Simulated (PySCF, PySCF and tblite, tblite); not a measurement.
# C3H8O3Si2: conformers and averaged spectra, part 4 of 4

PySCF and tblite. Atoms count from 0. The steps go on from the part before.

## Step 15: Shieldings, conformer 3: CAM-B3LYP/pcSseg-1 in cyclohexane

What the job is given:

```
{"job": {"xc": "CAM-B3LYP", "basis": "pcSseg-1", "solvent": "cyclohexane", "kind": "nmr", "pop": false}, "charge": 0, "multiplicity": 1}
C     -2.035055     0.655573     1.246084
O     -1.134791     0.249474     0.221551
C     -1.001462    -1.068759    -0.002418
O     -1.628479    -1.911916     0.581183
Si     0.301541    -1.311515    -1.390297
Si     1.681674     0.533449    -1.190953
C      1.921886     0.750765     0.705918
O      1.647145    -0.130652     1.481229
H     -2.957496     0.075123     1.184194
H     -2.231339     1.713489     1.089126
H     -1.576261     0.492499     2.223324
H      0.886324    -2.643108    -1.219411
H     -0.456077    -1.337561    -2.650474
H      3.047296     0.396128    -1.717294
H      1.206839     1.836927    -1.673965
H      2.320658     1.709028     1.100793
```

Standard output:

```text
coarse grid: 14728 points
cycle   1  E = -923.2447280860  dE =  1.092e+00  |g| = 1.159e+00  |ddm| = 3.538e+00
cycle   2  E = -922.8617078493  dE =  3.830e-01  |g| = 1.894e+00  |ddm| = 1.922e+00
cycle   3  E = -923.4994377471  dE = -6.377e-01  |g| = 1.698e-01  |ddm| = 1.316e+00
cycle   4  E = -923.5029639920  dE = -3.526e-03  |g| = 1.032e-01  |ddm| = 1.431e-01
cycle   5  E = -923.5047255446  dE = -1.762e-03  |g| = 1.522e-02  |ddm| = 6.186e-02
cycle   6  E = -923.5047622619  dE = -3.672e-05  |g| = 9.833e-03  |ddm| = 1.840e-02
cycle   7  E = -923.5047800860  dE = -1.782e-05  |g| = 2.421e-03  |ddm| = 6.884e-03
cycle   8  E = -923.5047816172  dE = -1.531e-06  |g| = 7.583e-04  |ddm| = 4.378e-03
final grid: 134080 points
cycle   9  E = -923.5917998686  dE = -2.032e-05  |g| = 4.193e-03  |ddm| = 1.037e-02
cycle  10  E = -923.5917983630  dE =  1.506e-06  |g| = 5.250e-03  |ddm| = 4.725e-03
cycle  11  E = -923.5918030581  dE = -4.695e-06  |g| = 6.770e-04  |ddm| = 2.790e-03
cycle  12  E = -923.5918031353  dE = -7.716e-08  |g| = 1.936e-04  |ddm| = 4.702e-04
cycle  13  E = -923.5918031408  dE = -5.552e-09  |g| = 8.718e-05  |ddm| = 1.888e-04
cycle  14  E = -923.5918031423  dE = -1.475e-09  |g| = 1.607e-05  |ddm| = 6.784e-05
cycle  15  E = -923.5918031424  dE = -6.253e-11  |g| = 6.753e-06  |ddm| = 2.021e-05
converged SCF energy = -923.5918031424

GIAO shielding tensors (ppm)
atom      isotropic    diamagn.    paramagn.     s11        s22        s33       span
  0 C      133.304     243.170    -109.866     98.285    122.611    179.017     80.732
  1 O      115.966     405.896    -289.930    -90.299    213.574    224.623    314.922
  2 C       -6.198     254.306    -260.505   -112.319     23.333     70.391    182.710
  3 O     -174.392     403.604    -577.996   -550.151   -267.850    294.826    844.977
  4 Si     423.965     880.446    -456.481    370.829    440.374    460.692     89.863
  5 Si     416.127     881.094    -464.967    361.879    420.408    466.093    104.214
  6 C      -71.631     253.861    -325.492   -213.269    -98.831     97.207    310.476
  7 O     -576.463     406.102    -982.565  -1590.078   -538.651    399.339   1989.418
  8 H       27.253      28.844      -1.590     23.503     25.563     32.693      9.190
  9 H       28.241      29.543      -1.302     24.135     26.954     33.633      9.498
 10 H       28.337      30.207      -1.869     24.048     26.702     34.262     10.214
 11 H       27.657      28.828      -1.171     24.193     25.972     32.807      8.614
 12 H       27.689      28.740      -1.050     25.329     25.590     32.149      6.821
 13 H       27.750      28.814      -1.064     24.697     26.106     32.447      7.749
 14 H       27.313      30.303      -2.990     24.689     25.810     31.440      6.751
 15 H       19.491      28.619      -9.129     14.096     20.365     24.010      9.914
```

Run time: 37 s. Hardware: 1 thread of Arm Neoverse V1, shared host; peak memory 1.1 GiB.

Key values: HOMO -8.45 eV, LUMO -0.20 eV; dipole 4.13 D.

## Step 16: Single-point energy, conformer 3: OLYP/6-311G** in cyclohexane

The job, as its differences from that of step 15:

```diff
@@ -1,2 +1,2 @@
-{"job": {"xc": "CAM-B3LYP", "basis": "pcSseg-1", "solvent": "cyclohexane", "kind": "nmr", "pop": false}, "charge": 0, "multiplicity": 1}
+{"job": {"xc": "OLYP", "basis": "6-311G**", "solvent": "cyclohexane", "kind": "sp"}, "charge": 0, "multiplicity": 1}
 C     -2.035055     0.655573     1.246084
```

Standard output:

```text
coarse grid: 14728 points
cycle   1  E = -923.4525124245  dE =  9.543e-01  |g| = 1.180e+00  |ddm| = 3.245e+00
cycle   2  E = -920.9574115091  dE =  2.495e+00  |g| = 3.419e+00  |ddm| = 6.027e+00
cycle   3  E = -923.6433845919  dE = -2.686e+00  |g| = 5.703e-01  |ddm| = 5.678e+00
cycle   4  E = -923.6849925999  dE = -4.161e-02  |g| = 4.010e-01  |ddm| = 6.217e-01
cycle   5  E = -923.7122652051  dE = -2.727e-02  |g| = 1.120e-01  |ddm| = 2.856e-01
cycle   6  E = -923.7140850067  dE = -1.820e-03  |g| = 7.056e-02  |ddm| = 1.089e-01
cycle   7  E = -923.7150210446  dE = -9.360e-04  |g| = 1.226e-02  |ddm| = 4.966e-02
cycle   8  E = -923.7150524929  dE = -3.145e-05  |g| = 3.297e-03  |ddm| = 1.307e-02
cycle   9  E = -923.7150549292  dE = -2.436e-06  |g| = 1.078e-03  |ddm| = 4.089e-03
final grid: 134080 points
cycle  10  E = -923.7464268774  dE = -4.827e-05  |g| = 3.040e-02  |ddm| = 4.637e-02
cycle  11  E = -923.7456512860  dE =  7.756e-04  |g| = 7.045e-02  |ddm| = 5.701e-02
cycle  12  E = -923.7465477715  dE = -8.965e-04  |g| = 1.166e-02  |ddm| = 4.693e-02
cycle  13  E = -923.7465714133  dE = -2.364e-05  |g| = 3.713e-03  |ddm| = 8.651e-03
cycle  14  E = -923.7465736791  dE = -2.266e-06  |g| = 8.164e-04  |ddm| = 2.311e-03
cycle  15  E = -923.7465738097  dE = -1.306e-07  |g| = 3.656e-04  |ddm| = 7.580e-04
cycle  16  E = -923.7465738293  dE = -1.959e-08  |g| = 1.723e-04  |ddm| = 2.965e-04
cycle  17  E = -923.7465738351  dE = -5.798e-09  |g| = 1.164e-05  |ddm| = 1.013e-04
cycle  18  E = -923.7465738351  dE = -3.888e-11  |g| = 3.329e-06  |ddm| = 1.696e-05
converged SCF energy = -923.7465738351
```

It took 13 s on 1 thread of Arm Neoverse V1, shared host; peak memory 0.86 GiB.

This run: HOMO -5.38 eV, LUMO -2.32 eV; dipole 3.38 D.

## Step 17: Averages: properties at CAM-B3LYP/pcSseg-1 in cyclohexane

What the job is given:

```
{"job": {"study": "conf", "smiles": "COC(=O)[SiH2][SiH2]C=O", "search": {"seed": 7730, "n_embed": 200, "ff_keep": 26, "window": 3.0, "nmax": 6, "temps": [150, 200, 250, 298.15, 400], "t_ref": 298.15, "order": 0.001}, "level": {"nmr": {"xc": "CAM-B3LYP", "basis": "pcSseg-1", "solvent": "cyclohexane"}, "sp": {"xc": "OLYP", "basis": "6-311G**", "solvent": "cyclohexane"}, "change": "CAM-B3LYP/pcSseg-1; solvent cyclohexane; energies OLYP/6-311G**", "top": 4}, "kind": "conf"}, "charge": 0, "multiplicity": 1}
C     -2.035055     0.655573     1.246084
O     -1.134791     0.249474     0.221551
C     -1.001462    -1.068759    -0.002418
O     -1.628479    -1.911916     0.581183
Si     0.301541    -1.311515    -1.390297
Si     1.681674     0.533449    -1.190953
C      1.921886     0.750765     0.705918
O      1.647145    -0.130652     1.481229
H     -2.957496     0.075123     1.184194
H     -2.231339     1.713489     1.089126
H     -1.576261     0.492499     2.223324
H      0.886324    -2.643108    -1.219411
H     -0.456077    -1.337561    -2.650474
H      3.047296     0.396128    -1.717294
H      1.206839     1.836927    -1.673965
H      2.320658     1.709028     1.100793
```

Standard output:

```text
conformer  sym    E(xTB)   E(DFT)   G(298.15 K)  weight  dipole/D
    1     Cs      0.255    2.681    2.375   0.0139    1.521
    2     C1      0.000    0.485    0.739   0.2200    0.989
    3     C1      0.548    0.000    0.000   0.7661    3.376

mean shielding (ppm) by class
class atoms           150 K      200 K      250 K   298.15 K      400 K
  0 C  0            133.093    132.968    132.873     132.81    132.754
  1 O  1            115.296    114.901    114.601    114.407    114.233
  2 C  2             -6.723     -7.049     -7.332     -7.566     -7.961
  3 O  3           -173.813   -173.439   -173.082   -172.747   -172.067
  4 Si 4            424.099    424.165    424.185    424.157    423.979
  5 Si 5             416.26    416.325    416.346    416.319    416.144
  6 C  6            -71.734    -71.801    -71.867    -71.931    -72.065
  7 O  7           -577.131   -577.553   -577.933   -578.265   -578.877
  8 H  8,9,10        27.919     27.904      27.89     27.878     27.855
  9 H  11,12          27.67     27.667     27.664     27.661     27.652
 10 H  13,14          27.53     27.529     27.528     27.526     27.521
 11 H  15              19.5     19.507     19.512     19.516     19.524
```

Wall time 2.5 min (1 thread of Arm Neoverse V1, shared host). This counts the runs that the step sums up.

Against the first level, at 298 K (shieldings, ppm; largest changes first):

```csv
atoms,B97-2/pcSseg-1 in tetrahydrofuran,CAM-B3LYP/pcSseg-1 in cyclohexane,change
O7,-515.3,-578.3,-63.0
O3,-145.8,-172.7,-26.9
Si4,436.1,424.2,-11.9
Si5,427.9,416.3,-11.5
C6,-62.6,-71.9,-9.3
O1,105.4,114.4,+9.0
C2,0.2,-7.6,-7.7
C0,134.4,132.8,-1.6
"H13, H14",27.45,27.53,+0.07
"H8, H9, H10",27.92,27.88,-0.04
```

Weights: from B3LYP/def2-SVP in tetrahydrofuran energies 1: 2 %, 2: 12 %, 3: 87 %; from OLYP/6-311G** in cyclohexane energies 1: 1 %, 2: 22 %, 3: 77 % (with a dispersion term where the level has one and the same thermal terms, so they don't follow from the SCF energies alone). Times: 2.2 min and 2.5 min.

## Step 18: What came out

The summary covers parts 1 to 4.

| quantity | value |
| --- | --- |
| conformers | 3; the first in weight is no. 3 (C1), 87 % at 298 K |
| root-mean-square dipole | 3.85 D |
| averaged $^{13}$C shifts (B97-2/pcSseg-1 in tetrahydrofuran) | 249.6, 186.8, 52.5 ppm |
| averaged $^{1}$H shifts (B97-2/pcSseg-1 in tetrahydrofuran) | 12.30, 4.35, 4.13, 3.88 ppm |
| averaged $^{29}$Si shifts (B97-2/pcSseg-1 in tetrahydrofuran) | -73.6, -81.8 ppm |

In words: Conformer 3 leads with 87 % at 298 K, and its share goes from 98 % at 150 K to 78 % at 400 K. xTB puts no. 2 lowest, DFT no. 3. Among conformers over 5 %, C2 differs by 4.8 ppm, while the average moves by 0.8 ppm from 150 to 400 K. Going from B97-2/pcSseg-1 in tetrahydrofuran to CAM-B3LYP/pcSseg-1 in cyclohexane moves O7 most, by 63.0 ppm of raw shielding; the energies behind both averages, dispersion terms included where typed, rank the same conformer first.
